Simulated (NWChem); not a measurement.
# aniline (C6H7N); SMILES c1cc(N)ccc1

```xyz
14

N     -0.0507    -2.3247     0.0000
C     -0.0032    -0.9443     0.0000
C     -0.0033    -0.2216     1.2062
C     -0.0044     1.1694     1.2001
C     -0.0049     1.8803     0.0000
C     -0.0044     1.1694    -1.2001
C     -0.0033    -0.2216    -1.2062
H      0.2601    -2.7863    -0.8444
H      0.2601    -2.7863     0.8444
H     -0.0066    -0.7642     2.1560
H     -0.0033     1.7058     2.1528
H     -0.0047     2.9722     0.0000
H     -0.0033     1.7058    -2.1528
H     -0.0066    -0.7642    -2.1560
```
Atoms are numbered in this order, from 1.

Results from NWChem. Pople sets run with spherical d functions. Geometry: optimised at PBE0/def2-SVP.

For level PW91/6-31G*:

```yaml
highest occupied level (eV): -4.51
orbital gap (eV): 4.04
```

Q: How do the values read with level TPSSh/6-31G* instead?

A: 
- highest occupied level (eV): -4.93
- orbital gap (eV): 4.97
